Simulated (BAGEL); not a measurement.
# PBE0/def2-SVP (density fitting with qzvpp-jkfit) run of AlGeH4Cl (SMILES [Cl][AlH][GeH3])

What is the energy change on altering one bond length of AlGeH4Cl at PBE0/def2-SVP (density fitting with qzvpp-jkfit)? 

Program for the calculation: BAGEL 1.2.2.

6 further runs of the same task are left out: 2 that didn't finish, 4 set aside as unsound or not needed.

### 1 The molecule

AlGeH4Cl: 7 atoms, total charge 0, spin state singlet. SMILES: `[Cl][AlH][GeH3]`. The coordinates come from a PBE0-D4/def2-TZVP relaxation.

Bond lengths: Cl1–Al2 2.102 Å, Al2–Ge3 2.467 Å, Al2–H4 1.580 Å, Ge3–H5 1.540 Å, Ge3–H6 1.540 Å, Ge3–H7 1.540 Å. Angles: Cl1–Al2–Ge3 116.8°, Cl1–Al2–H4 116.5°, Ge3–Al2–H4 126.7°, Al2–Ge3–H5 111.0°, Al2–Ge3–H6 111.0°, Al2–Ge3–H7 112.3°, H5–Ge3–H6 107.2°, H5–Ge3–H7 107.6°, H6–Ge3–H7 107.6°.

### 2 The energy at PBE0/def2-SVP (density fitting with qzvpp-jkfit)

calc.json reads:

```json
{ "bagel": [

{
  "title": "molecule",
  "basis": "svp",
  "df_basis": "qzvpp-jkfit",
  "angstrom": true,
  "geometry": [
    { "atom": "Cl", "xyz": [   -2.499300,   -1.527200,   -0.126900 ] },
    { "atom": "Al", "xyz": [   -0.425400,   -1.314700,    0.144500 ] },
    { "atom": "Ge", "xyz": [    0.501100,    0.959800,   -0.093300 ] },
    { "atom": "H", "xyz": [    0.379500,   -2.632000,    0.480000 ] },
    { "atom": "H", "xyz": [    0.225700,    1.522500,   -1.499900 ] },
    { "atom": "H", "xyz": [   -0.144000,    1.926400,    0.916800 ] },
    { "atom": "H", "xyz": [    2.023700,    0.997300,    0.133100 ] }
  ]
},
{
  "title": "ks",
  "xc_func": "pbe0",
  "charge": 0
},
{
  "title": "print",
  "file": "orbitals.molden",
  "orbitals": true
}

]}
```

Run with:

```bash
$ BAGEL_NUM_THREADS=1 BAGEL calc.json > calc.out
```

The log of the run:

```text
* using 1 threads per process

  ===============================================================
  ===============================================================

  *** Geometry ***

  { "atom" : "Cl", "xyz" : [     -4.722993,     -2.885990,     -0.239806 ] },
  { "atom" : "Al", "xyz" : [     -0.803889,     -2.484423,      0.273065 ] },
  { "atom" : "Ge", "xyz" : [      0.946942,      1.813759,     -0.176311 ] },
  { "atom" : "H", "xyz" : [      0.717151,     -4.973759,      0.907069 ] },
  { "atom" : "H", "xyz" : [      0.426511,      2.877108,     -2.834400 ] },
  { "atom" : "H", "xyz" : [     -0.272121,      3.640368,      1.732501 ] },
  { "atom" : "H", "xyz" : [      3.824239,      1.884624,      0.251523 ] },

  Number of auxiliary basis functions:      594

  Since a DF basis is specified, we compute 2- and 3-index integrals:
    o Being stored without compression. Storage requirement is 0.037 GB

  Number of basis functions:       88
  Number of electrons      :       66

    * METHOD: MOLECULE                             0.30

  *** Kohn-Sham DFT ***

    * Removing 11345 points whose weight is below 1.00e-10
    * Grid points: 92997

  === Nuclear Repulsion ===
   276.6386202032

       - DIIS with orbital gradients will be used.

  === KS iteration (pbe0 / svp) ===
      0      -2695.20729736          0.10358807           0.43
      1      -2404.43189493          0.12096396           0.40
      2      -2386.79438145          0.11212231           0.37
      3      -2763.31290051          0.10763134           0.36
      4      -2776.47547482          0.07779214           0.36
      5      -2777.21727731          0.07501719           0.36
      6      -2778.39565106          0.06438388           0.36
      7      -2634.50964293          0.19317808           0.36
      8      -2780.38473743          0.02830051           0.37
      9      -2781.06886883          0.00386069           0.36
     10      -2781.07910040          0.00186319           0.36
     11      -2781.08091487          0.00047494           0.37
     12      -2781.08098410          0.00030794           0.36
     13      -2781.08103422          0.00002949           0.36
     14      -2781.08103484          0.00000270           0.37
     15      -2781.08103484          0.00000137           0.36
     16      -2781.08103485          0.00000029           0.36
     17      -2781.08103485          0.00000009           0.37
     18      -2781.08103485          0.00000002           0.36
     19      -2781.08103485          0.00000001           0.36
     20      -2781.08103485          0.00000000           0.37
    * SCF iteration converged.

    * Permanent dipole moment:
           (   -0.424837,    -0.022002,    -0.059387) a.u.

    * METHOD: KS                                   8.09

    * METHOD: PRINT                                0.01

  ===============================================================
```

Wall time 8.7 s (1 thread of Arm Neoverse V2, shared host); peak memory 0.44 GiB.

### 3 The distorted shape

calc.json reads:

```json
{ "bagel": [

{
  "title": "molecule",
  "basis": "svp",
  "df_basis": "qzvpp-jkfit",
  "angstrom": true,
  "geometry": [
    { "atom": "Cl", "xyz": [   -2.638288,   -1.868407,   -0.091227 ] },
    { "atom": "Al", "xyz": [   -0.564388,   -1.655907,    0.180173 ] },
    { "atom": "Ge", "xyz": [    0.501100,    0.959800,   -0.093300 ] },
    { "atom": "H", "xyz": [    0.240512,   -2.973207,    0.515673 ] },
    { "atom": "H", "xyz": [    0.225700,    1.522500,   -1.499900 ] },
    { "atom": "H", "xyz": [   -0.144000,    1.926400,    0.916800 ] },
    { "atom": "H", "xyz": [    2.023700,    0.997300,    0.133100 ] }
  ]
},
{
  "title": "ks",
  "xc_func": "pbe0"
},
{
  "title": "print",
  "file": "orbitals.molden",
  "orbitals": true
}

]}
```

Run with:

```bash
$ BAGEL_NUM_THREADS=1 BAGEL calc.json > calc.out
```

The log of the run:

```text
* using 1 threads per process

  ===============================================================
  ===============================================================

  *** Geometry ***

  { "atom" : "Cl", "xyz" : [     -4.985642,     -3.530778,     -0.172394 ] },
  { "atom" : "Al", "xyz" : [     -1.066539,     -3.129211,      0.340478 ] },
  { "atom" : "Ge", "xyz" : [      0.946942,      1.813759,     -0.176311 ] },
  { "atom" : "H", "xyz" : [      0.454502,     -5.618547,      0.974481 ] },
  { "atom" : "H", "xyz" : [      0.426511,      2.877108,     -2.834400 ] },
  { "atom" : "H", "xyz" : [     -0.272121,      3.640368,      1.732501 ] },
  { "atom" : "H", "xyz" : [      3.824239,      1.884624,      0.251523 ] },

  Number of auxiliary basis functions:      594

  Since a DF basis is specified, we compute 2- and 3-index integrals:
    o Being stored without compression. Storage requirement is 0.037 GB

  Number of basis functions:       88
  Number of electrons      :       66

    * METHOD: MOLECULE                             0.29

  *** Kohn-Sham DFT ***

    * Removing 10914 points whose weight is below 1.00e-10
    * Grid points: 93428

  === Nuclear Repulsion ===
   257.8665927097

       - DIIS with orbital gradients will be used.

  === KS iteration (pbe0 / svp) ===
      0      -2693.57451410          0.10241723           0.39
      1      -2398.87364663          0.11915136           0.36
      2      -2376.83812006          0.10690586           0.36
      3      -2759.03961443          0.09910544           0.36
      4      -2771.02753637          0.07244439           0.36
      5      -2776.94108644          0.05490212           0.36
      6      -2772.83996314          0.05807032           0.37
      7      -2638.55313497          0.17843905           0.36
      8      -2766.07401327          0.07894137           0.36
      9      -2780.83018772          0.01730482           0.36
     10      -2780.91778129          0.01151175           0.36
     11      -2781.04280197          0.00547236           0.36
     12      -2781.06381704          0.00177348           0.36
     13      -2781.06637730          0.00056510           0.36
     14      -2781.06657665          0.00004611           0.36
     15      -2781.06657832          0.00001079           0.36
     16      -2781.06657842          0.00000342           0.36
     17      -2781.06657843          0.00000124           0.36
     18      -2781.06657843          0.00000030           0.37
     19      -2781.06657843          0.00000012           0.37
     20      -2781.06657843          0.00000003           0.37
     21      -2781.06657843          0.00000001           0.36
    * SCF iteration converged.

    * Permanent dipole moment:
           (   -0.377024,     0.110063,    -0.074108) a.u.

    * METHOD: KS                                   8.41

    * METHOD: PRINT                                0.01

  ===============================================================
```

It took 9 s on 1 thread of Arm Neoverse V2, shared host; peak memory 0.44 GiB.

### 4 Outcome

At PBE0/def2-SVP (density fitting with qzvpp-jkfit):

| quantity | value |
| --- | --- |
| first shape: total energy | -2781.08103 Eh |
| first shape: dipole moment | 1.09 D |
| first shape: HOMO energy | -7.76 eV |
| first shape: LUMO energy | -1.92 eV |
| first shape: HOMO–LUMO gap | 5.84 eV |
| distorted shape: total energy | -2781.06658 Eh |
| distorted shape: dipole moment | 1.02 D |
| distorted shape: HOMO energy | -7.33 eV |
| distorted shape: LUMO energy | -1.88 eV |
| distorted shape: HOMO–LUMO gap | 5.45 eV |
| energy change with the Al2–Ge3 bond stretched from 2.467 to 2.838 Å | 0.393 eV |

**Reading.** With the Al2–Ge3 bond stretched from 2.467 to 2.838 Å the energy rises by 0.39 eV (9.1 kcal/mol). The first shape isn't relaxed at this level, so the change isn't measured from a minimum.
